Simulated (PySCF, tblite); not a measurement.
# C4H6Cl3N2Sc, a solvent cluster: infrared bands, NMR shifts, interaction energy and electronic excitations, part 4 of 4

tblite 0.8.0 and PySCF 2.14.0. Atoms count from 0, parts from 1. Earlier steps stand in the parts before.

## 9. Comparing the runs

Energies in kcal/mol, with wall time:

| run | counterpoise | BSSE | electrostatic | Pauli | orbital | dispersion | time |
| --- | --- | --- | --- | --- | --- | --- | --- |
| PBE0-D3(BJ)/def2-SVP | -46.34 | 7.05 | -71.11 | 68.78 | -45.46 | -5.61 | 5.3 min |
| PBE-D3(BJ)/def2-SVP | -41.24 | 8.20 | -67.72 | 70.70 | -46.72 | -5.69 | 3.2 min |

## 10. Outcome

The summary covers parts 1 to 4.

| quantity | value |
| --- | --- |
| binding energy (GFN2-xTB) | -76.17 kcal/mol |
| strongest single infrared mode (GFN2-xTB) | 2368 cm⁻¹ |
| 13C shifts against TMS (PBE0/pcSseg-1) | 139.0, 138.8, 1.6, 1.4 ppm |
| 1H shifts against TMS (PBE0/pcSseg-1) | 2.71, 2.58, 2.44, 2.24, 2.12, 2.07 ppm |
| 35Cl shifts against HCl (PBE0/pcSseg-1) | 513, 491, 462 ppm |
| 15N shifts against NH3 (PBE0/pcSseg-1) | 265.7, 263.6 ppm |
| shieldings of Sc (PBE0/pcSseg-1) | Sc1 462.0 ppm |
| largest proton shift on binding | H15, +0.79 ppm |
| interaction energy, counterpoise (PBE0-D3(BJ)/def2-SVP) | -46.34 kcal/mol |
| superposition error | 7.05 kcal/mol |
| binding energy (with deformation) | -40.00 kcal/mol |
| ΔG of binding, 298 K, 1 atm (xTB thermal terms) | -18.3 kcal/mol |
| lowest singlet (B97-2/def2-SVP) | 4.75 eV (261 nm), f = 0.001 |
| brightest single state of those computed | state 3, 5.03 eV, f = 0.002 |
| range of the interaction energy over the runs of this table | -46.34 to -41.24 kcal/mol |
| runs | 7, of which 0 failed and 1 ended on unsound input |

**Reading.** In the one minimum found, at its xTB geometry, the leading contact, judged by the atoms' radii, is Sc1···N6 (bond, 2.26 Å). Further contacts there: Sc1···N12 (bond, 2.26 Å). At GFN2-xTB the lowest mode is imaginary (41i cm⁻¹), so the geometry is not a minimum there. At PBE0/pcSseg-1: The largest span, 948 ppm, is at Cl2, where the paramagnetic term is -718 ppm. On binding (GIAO PBE0/pcSseg-1 NMR shielding, non-relativistic, gas phase), H15 moves most among the protons, 0.79 ppm downfield. The attractive terms split as electrostatic 58 %, orbital 37 %, dispersion 5 %, against 68.78 kcal/mol of Pauli repulsion. The terms sum to the uncorrected energy, so the orbital term holds the superposition error. With harmonic xTB thermal terms the free energy of binding in the gas phase is about -18.3 kcal/mol; soft modes make that rough, and the xTB geometry has an imaginary mode. The geometry is that of tight binding, not a minimum at this level, so the binding values are rough. Tight binding gave -76.17 kcal/mol, far from this level. The first singlet state (HOMO→LUMO 0.95) lies at 4.75 eV and is dark; of the 3 states computed, the strongest absorption comes from state 3 at 5.03 eV (the last computed, so partners may be missing). The interaction energy runs from -46.34 (PBE0-D3(BJ)/def2-SVP) to -41.24 kcal/mol (PBE-D3(BJ)/def2-SVP). Tight-binding geometries are rough for metal atoms; that holds for every run here that uses one unrelaxed.

Time and hardware: 7 timed runs behind this (inputs of 16 atoms), on one thread of Intel Xeon at 2.5 GHz. For example: TDDFT B97-2/def2-SVP in PySCF, 1.8 min; PBE0/pcSseg-1 NMR shielding in PySCF, 3.7 min. The times give a sense of scale, and aren't a controlled comparison. The hosts were shared with other jobs.
